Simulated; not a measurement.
# YB7: a trial structure relaxed

Where does this trial cell of YB7 go when cell and atoms are let free?

Computed with an electronic-structure code (DFT PBE, scalar-relativistic, plane waves, PAW, unless a step's input says otherwise).

### 1 The starting structure

It takes space group Pm-3m (No. 221, cubic). The conventional cell has a = 4.402 Å, b = 4.402 Å, c = 4.402 Å, α = 90.00°, β = 90.00°, γ = 90.00°. Around Y (site symmetry m-3m) lie 24 B at 3.25 Å. B (site symmetry m-3m) has 6 B at 1.26 Å as nearest neighbours. B (site symmetry 4mm) has 1 B at 1.26 Å as nearest neighbours.

As a file:

```
CELL_PARAMETERS angstrom
4.40234 0.00000 0.00000
0.00000 4.40234 0.00000
0.00000 0.00000 4.40234
ATOMIC_POSITIONS crystal
Y 0.00000 0.00000 0.00000
B 0.50000 0.50000 0.50000
B 0.78733 0.50000 0.50000
B 0.21267 0.50000 0.50000
B 0.50000 0.78733 0.50000
B 0.50000 0.21267 0.50000
B 0.50000 0.50000 0.78733
B 0.50000 0.50000 0.21267
```

The cell is invented: random cell by space group and Wyckoff sites (Pm-3m, No. 221). Its size is a rough estimate.

### 2 The guess as it stands, on a coarse mesh

The input, input.yaml:

```yaml
crystal:
  lattice:
    - [4.40233929, 0.0, 0.0]
    - [0.0, 4.40233929, 0.0]
    - [0.0, 0.0, 4.40233929]
  atoms:
    - { symbol: "Y", position: [0.0, 0.0, 0.0] }
    - { symbol: B, position: [0.5, 0.5, 0.5] }
    - { symbol: B, position: [0.78733211, 0.5, 0.5] }
    - { symbol: B, position: [0.21266789, 0.5, 0.5] }
    - { symbol: B, position: [0.5, 0.78733211, 0.5] }
    - { symbol: B, position: [0.5, 0.21266789, 0.5] }
    - { symbol: B, position: [0.5, 0.5, 0.78733211] }
    - { symbol: B, position: [0.5, 0.5, 0.21266789] }
basis:
  ecutwfc: 420
kpoints:
  mp_grid: { grid: [4, 4, 4] }
hamiltonian:
  xc: pbe
scf:
  occupations: { method: gaussian, width: 0.1 }
  lower_state_search: "off"
output:
  forces: true
  stress: true
  eigenvalues: true
```

Started as:

```
$ dft run input.yaml --threads 1 --pin off --max-ram 2048MiB --backend cpu --events-out ev --progress --plain --runs-dir out
```

The log of the run (excerpt; [...] marks lines left out):

```text
Warning: RAYON_NUM_THREADS=1 ignored (pool sized by the plan → 1); use --threads N
[...]
Pseudopotentials: kind: paw
Pseudopotential: Y, paw, valence charge 11, recommended cutoff 420 eV (normal), Y.paw
Pseudopotential: B, paw, valence charge 3, recommended cutoff 420 eV (normal), B.paw
Functional definition: PBE
[...]
Crystal: 8 atoms, lattice volume = 85.320 Å³
Basis set: ecut = 420 eV, 1743 PW (Γ), exchange–correlation on 60×60×60 points (8 copies of the dense FFT grid, shifted against one another)
Bands: 24, of which v1, the nominal top of the filled ones, is band 16 counted from 1 (15 counted from 0)
Symmetry: 48 space group operations
Space group: Pm-3m (ITA 221), of the structure as read, at distance tolerance 4.4e-5 Å
[...]
Fermi energy:    10.520207 eV
[...]
--- Forces (eV/Å), atoms counted from 1 ---
  atom   1  Y     -0.00000000     0.00000000     0.00000000
  atom   2  B      0.00000000     0.00000000     0.00000000
  atom   3  B     18.17296055     0.00000000     0.00000000
  atom   4  B    -18.17296055    -0.00000000     0.00000000
  atom   5  B     -0.00000000    18.17296055     0.00000000
  atom   6  B      0.00000000   -18.17296055    -0.00000000
  atom   7  B      0.00000000     0.00000000    18.17296055
  atom   8  B     -0.00000000    -0.00000000   -18.17296055
[...]
--- Stress (GPa, compression-positive) ---
       50.445572       0.000000       0.000000
        0.000000      50.445572       0.000000
       -0.000000       0.000000      50.445572
  P = ⅓ Tr σ = 50.4456 GPa (504.456 kbar)
--- Band table (eV; the first three rows and the last of 10) ---
[... band rows left out ...]
[...]
```

It took 1.2 s on 1 thread of Intel Xeon Platinum 8488C (Sapphire Rapids), shared host; peak memory 0.39 GiB.

Read-out: pressure 50.4 GPa, largest force 18.17 eV/Å, gap on this mesh none (metal). A cheap, loose relaxation comes first.

(Continued in part 2 of 3.)
